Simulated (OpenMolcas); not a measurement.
# Ni⁴⁺ among point charges: CASSCF and CASPT2 levels and susceptibility, part 2 of 2

Aim: the splitting of the states of Ni⁴⁺ in the field of 6 point charges, its lowest levels with spin-orbit coupling and its magnetic susceptibility.

OpenMolcas 26.06; ANO-RCC-VDZP, DKH2, active space 6 electrons in 5 orbitals (3d), orbitals: per spin and parity. Surroundings: 6 point charges of -1.3 e arranged as an octahedron (Oh), 2.01 Å from the ion.

## (7) CASPT2: IPEA 0.25, imaginary shift 0.1 (closed shells correlated: 3s 3p)

a.inp

```
>>> COPY JOB001 $Project.JobIph
&CASPT2
Multistate=5 1 2 3 4 5
NoMult
Frozen=2 3
IPEA=0.25
Imaginary=0.1
MaxIter=60
WThr=0.0 0.3 0.05
PrWF=0.5
NoMix
>>> COPY JOB002 $Project.JobIph
&CASPT2
Multistate=45 1 2 3 4 5 6 7 8 9 10 11 12 13 14 15 16 17 18 19 20 21 22
23 24 25 26 27 28 29 30 31 32 33 34 35 36 37 38 39 40 41 42 43 44 45
NoMult
Frozen=2 3
IPEA=0.25
Imaginary=0.1
MaxIter=60
WThr=0.0 0.3 0.05
PrWF=0.5
NoMix
>>> COPY JOB003 $Project.JobIph
&CASPT2
Multistate=50 1 2 3 4 5 6 7 8 9 10 11 12 13 14 15 16 17 18 19 20 21 22
23 24 25 26 27 28 29 30 31 32 33 34 35 36 37 38 39 40 41 42 43 44 45 46
47 48 49 50
NoMult
Frozen=2 3
IPEA=0.25
Imaginary=0.1
MaxIter=60
WThr=0.0 0.3 0.05
PrWF=0.5
NoMix
```

The log of the run:

```text
Orbital specifications:
      -----------------------

      Symmetry species                           1   2
                                                ag  au
      Frozen orbitals                            2   3
      Inactive orbitals                          1   3
      Active orbitals                            5   0
      Secondary orbitals                         7  13
      Deleted orbitals                           0   0
      Number of basis functions                 15  19
Type of calculation                        SS-CASPT2
      Fock operator                              state-specific
      IPEA shift                                 0.25
      Real shift                                 0.00
      Imaginary shift                            0.10
      The input orbitals will be transformed to quasi-canonical
Reference energy:       -1523.2187983151
      E2 (Non-variational):      -0.2946040097
      Shift correction:          -0.0000514499
      E2 (Variational):          -0.2946554595
      Total energy:           -1523.5134537746
      Residual norm:              0.0000004352
      Reference weight:           0.96513
      Contributions to the CASPT2 correlation energy
      Active & Virtual Only:         -0.0844304141
      One Inactive Excited:          -0.1468653521
      Two Inactive Excited:          -0.0633082434
Reference energy:       -1523.2187983151
      E2 (Non-variational):      -0.2946030202
      Shift correction:          -0.0000514413
      E2 (Variational):          -0.2946544615
      Total energy:           -1523.5134527766
      Residual norm:              0.0000004348
      Reference weight:           0.96513
      Contributions to the CASPT2 correlation energy
      Active & Virtual Only:         -0.0844296173
      One Inactive Excited:          -0.1468651538
      Two Inactive Excited:          -0.0633082492
::    CASPT2 Root  1     Total energy:  -1523.51345377
::    CASPT2 Root  2     Total energy:  -1523.51345278
::    CASPT2 Root  3     Total energy:  -1523.51345376
::    CASPT2 Root  4     Total energy:  -1523.50571201
::    CASPT2 Root  5     Total energy:  -1523.50571428
Orbital specifications:
      -----------------------

      Symmetry species                           1   2
                                                ag  au
      Frozen orbitals                            2   3
      Inactive orbitals                          1   3
      Active orbitals                            5   0
      Secondary orbitals                         7  13
      Deleted orbitals                           0   0
      Number of basis functions                 15  19
Type of calculation                        SS-CASPT2
      Fock operator                              state-specific
      IPEA shift                                 0.25
      Real shift                                 0.00
      Imaginary shift                            0.10
      The input orbitals will be transformed to quasi-canonical
Reference energy:       -1523.0877257231
      E2 (Non-variational):      -0.2979000509
      Shift correction:          -0.0000508871
      E2 (Variational):          -0.2979509381
      Total energy:           -1523.3856766612
      Residual norm:              0.0000001516
      Reference weight:           0.96489
      Contributions to the CASPT2 correlation energy
      Active & Virtual Only:         -0.0833982217
      One Inactive Excited:          -0.1569341296
      Two Inactive Excited:          -0.0575676996
Reference energy:       -1523.0877257231
      E2 (Non-variational):      -0.2979750815
      Shift correction:          -0.0000508925
      E2 (Variational):          -0.2980259740
      Total energy:           -1523.3857516971
      Residual norm:              0.0000001422
      Reference weight:           0.96488
      Contributions to the CASPT2 correlation energy
      Active & Virtual Only:         -0.0834190172
      One Inactive Excited:          -0.1569831698
      Two Inactive Excited:          -0.0575728944
::    CASPT2 Root  1     Total energy:  -1523.38567666
::    CASPT2 Root  2     Total energy:  -1523.38575170
::    CASPT2 Root  3     Total energy:  -1523.38576266
::    CASPT2 Root  4     Total energy:  -1523.38355146
::    CASPT2 Root  5     Total energy:  -1523.38366421
::    CASPT2 Root  6     Total energy:  -1523.38360480
::    CASPT2 Root  7     Total energy:  -1523.38141601
::    CASPT2 Root  8     Total energy:  -1523.38148320
::    CASPT2 Root  9     Total energy:  -1523.38140778
::    CASPT2 Root 10     Total energy:  -1523.37966052
::    CASPT2 Root 11     Total energy:  -1523.37939545
::    CASPT2 Root 12     Total energy:  -1523.38660638
::    CASPT2 Root 13     Total energy:  -1523.38662836
::    CASPT2 Root 14     Total energy:  -1523.38662441
::    CASPT2 Root 15     Total energy:  -1523.37389158
::    CASPT2 Root 16     Total energy:  -1523.37363525
::    CASPT2 Root 17     Total energy:  -1523.37385184
::    CASPT2 Root 18     Total energy:  -1523.37285032
::    CASPT2 Root 19     Total energy:  -1523.37279989
::    CASPT2 Root 20     Total energy:  -1523.37329498
::    CASPT2 Root 21     Total energy:  -1523.37188125
::    CASPT2 Root 22     Total energy:  -1523.35662334
::    CASPT2 Root 23     Total energy:  -1523.35660870
::    CASPT2 Root 24     Total energy:  -1523.35660167
::    CASPT2 Root 25     Total energy:  -1523.35203398
::    CASPT2 Root 26     Total energy:  -1523.35191355
::    CASPT2 Root 27     Total energy:  -1523.34978741
::    CASPT2 Root 28     Total energy:  -1523.34976624
::    CASPT2 Root 29     Total energy:  -1523.34992412
::    CASPT2 Root 30     Total energy:  -1523.34875369
Orbital specifications:
      -----------------------

      Symmetry species                           1   2
                                                ag  au
      Frozen orbitals                            2   3
      Inactive orbitals                          1   3
      Active orbitals                            5   0
      Secondary orbitals                         7  13
      Deleted orbitals                           0   0
      Number of basis functions                 15  19
Type of calculation                        SS-CASPT2
      Fock operator                              state-specific
      IPEA shift                                 0.25
      Real shift                                 0.00
      Imaginary shift                            0.10
      The input orbitals will be transformed to quasi-canonical
Reference energy:       -1523.0253324752
      E2 (Non-variational):      -0.2946801322
      Shift correction:          -0.0000475484
      E2 (Variational):          -0.2947276807
      Total energy:           -1523.3200601559
      Residual norm:              0.0000000790
      Reference weight:           0.96609
      Contributions to the CASPT2 correlation energy
      Active & Virtual Only:         -0.0818026338
      One Inactive Excited:          -0.1562047076
      Two Inactive Excited:          -0.0566727908
Reference energy:       -1523.0228204139
      E2 (Non-variational):      -0.2981099522
      Shift correction:          -0.0000504952
      E2 (Variational):          -0.2981604474
      Total energy:           -1523.3209808612
      Residual norm:              0.0000001056
      Reference weight:           0.96502
      Contributions to the CASPT2 correlation energy
      Active & Virtual Only:         -0.0826659096
      One Inactive Excited:          -0.1599337974
      Two Inactive Excited:          -0.0555102452
::    CASPT2 Root  1     Total energy:  -1523.32006016
::    CASPT2 Root  2     Total energy:  -1523.32098086
::    CASPT2 Root  3     Total energy:  -1523.32037307
::    CASPT2 Root  4     Total energy:  -1523.32060249
::    CASPT2 Root  5     Total energy:  -1523.31850867
::    CASPT2 Root  6     Total energy:  -1523.31864418
::    CASPT2 Root  7     Total energy:  -1523.31849107
::    CASPT2 Root  8     Total energy:  -1523.31457326
::    CASPT2 Root  9     Total energy:  -1523.31423280
::    CASPT2 Root 10     Total energy:  -1523.31396019
::    CASPT2 Root 11     Total energy:  -1523.31263402
::    CASPT2 Root 12     Total energy:  -1523.31293698
::    CASPT2 Root 13     Total energy:  -1523.31310931
::    CASPT2 Root 14     Total energy:  -1523.31699590
::    CASPT2 Root 15     Total energy:  -1523.31426573
::    CASPT2 Root 16     Total energy:  -1523.31445606
::    CASPT2 Root 17     Total energy:  -1523.31493723
::    CASPT2 Root 18     Total energy:  -1523.31317073
::    CASPT2 Root 19     Total energy:  -1523.31325423
::    CASPT2 Root 20     Total energy:  -1523.30636306
::    CASPT2 Root 21     Total energy:  -1523.30625574
::    CASPT2 Root 22     Total energy:  -1523.30639610
::    CASPT2 Root 23     Total energy:  -1523.28854249
::    CASPT2 Root 24     Total energy:  -1523.28594178
::    CASPT2 Root 25     Total energy:  -1523.28591150
::    CASPT2 Root 26     Total energy:  -1523.28594717
::    CASPT2 Root 27     Total energy:  -1523.27832190
::    CASPT2 Root 28     Total energy:  -1523.27832441
::    CASPT2 Root 29     Total energy:  -1523.23785870
::    CASPT2 Root 30     Total energy:  -1523.23582867
```

This run took 6.4 s in all on 1 thread, shared host.

SS-CASPT2: lowest energy less the reference's lowest, -0.2947 hartree; reference weights 0.956 to 0.966.

Spin-free states, with their symmetry labels:

| state | degeneracy | E (cm-1) | free-ion L (%) |
| --- | --- | --- | --- |
| 5T2 | 3 | 0 | D (100) |
| 5E | 2 | 1699 | D (100) |
| 3T1 | 3 | 27837 | P (78) |
| 3T1 | 3 | 28032 | H (96) |
| 3T2 | 3 | 28498 | H (98) |
| 3T1 | 3 | 28975 | H (93) |
| 3E | 2 | 29393 | H (99) |
| 3T2 | 3 | 30652 | F (96) |
| 3T1 | 3 | 30830 | F (75) |
| 3A2 | 1 | 31072 | F (100) |
| 3T2 | 3 | 34423 | G (97) |
| 3E | 2 | 35441 | G (99) |
| 3T1 | 3 | 35912 | G (95) |
| 3A1 | 1 | 36147 | G (100) |
| 1T1 | 3 | 42315 | I (90) |
| 1A1 | 1 | 42445 | I (81) |
| 1T2 | 3 | 42777 | I (99) |
| 1A1 | 1 | 43117 | G (80) |
| 3T2 | 3 | 43604 | D (100) |
| 1A2 | 1 | 43649 | I (100) |
| 1T1 | 3 | 43654 | G (90) |
| 1E | 2 | 43754 | I (87) |
| 1E | 2 | 43948 | G (87) |
| 1T2 | 3 | 44018 | I (97) |

With spin-orbit coupling:

| E (cm-1) | Degeneracy | Label | 2S+1 |
| --- | --- | --- | --- |
| 0 | 3 | T2 | 5 |
| 240 | 2 | E | 5 |
| 310 | 3 | T1 | 5 |
| 530 | 1 | A1 | 5 |
| 930 | 3 | T1 | 5 |
| 1110 | 3 | T2 | 5 |
| 2460 | 1 | A2 | 5 |
| 2590 | 3 | T2 | 5 |
| 2690 | 2 | E | 5 |
| 2850 | 3 | T1 | 5 |
| 2990 | 1 | A1 | 5 |
| 27490 | 3 | T2 | 3 |
| 27500 | 2 | E | 3 |
| 28420 | 2 | E | 3 |
| 28470 | 3 | T2 | 3 |
| 28790 | 3 | T1 | 3 |
| 28820 | 1 | A2 | 3 |
| 28820 | 1 | A1 | 3 |
| 29030 | 3 | T2 | 3 |
| 29170 | 3 | T1 | 3 |
| 29360 | 1 | A1 | 3 |
| 29420 | 3 | T1 | 3 |
| 29420 | 2 | E | 3 |
| 29550 | 3 | T2 | 3 |

Powder χT (cm³ K/mol): 3.55 at 2 K, 3.58 at 5 K, 3.62 at 10 K, 3.72 at 20 K, 4.01 at 50 K, 4.43 at 100 K, 4.70 at 150 K, 4.85 at 200 K, 4.94 at 250 K, 4.98 at 300 K.

## (8) The methods side by side

A. CASSCF
B. SS-CASPT2, IPEA 0.25, imaginary shift 0.1 (closed shells correlated: 3s 3p)

```csv
method,ground state,first state of that spin (cm-1),first gap with spin-orbit (cm-1),χT at 300 K
A,5T2,5E 1490,225.2,5.06
B,5T2,5E 1699,241.2,4.98
```

## (9) Outcome

The summary covers parts 1 to 2.

| quantity | value |
| --- | --- |
| method | SS-CASPT2, IPEA 0.25, imaginary shift 0.1 (closed shells correlated: 3s 3p) |
| spin-free ground state | 5T2, 3-fold in its orbital part |
| first state of the same spin within the active space | 5E at 1700 cm⁻¹ |
| lowest level | 3-fold T2 |
| next level | 241.2 cm⁻¹ |
| χT at 300 K | 4.98 cm³ K/mol |
| effective moment at 300 K | 6.31 μB |

Cost by method:

```
                                              method  time of its own steps  time with the reference
                                           A. CASSCF                   24 s                     24 s
B. SS-CASPT2, IPEA 0.25, imaginary shift 0.1, +3s 3p                  6.4 s                     31 s
```

Times are of one thread on a shared host.

What this shows: The spin-free ground state (5T2) comes to 100 % from free-ion D terms and keeps the highest spin of the shell. χT at 300 K is 4.98, against 3.01 cm³ K/mol for the spin alone, so orbital moment adds to it. An active space of the d shell alone favours high spin; real ions in strong fields can be low spin. CASPT2 does not keep the components of a term degenerate, and the means are used. The field of point charges can differ much from that of real complexes. With metal d orbitals alone active, the gaps between spin states are rough; where two lie within a few thousand cm-1, their order is open. Point charges carry no covalency, so the field is a model and not that of real ligands.
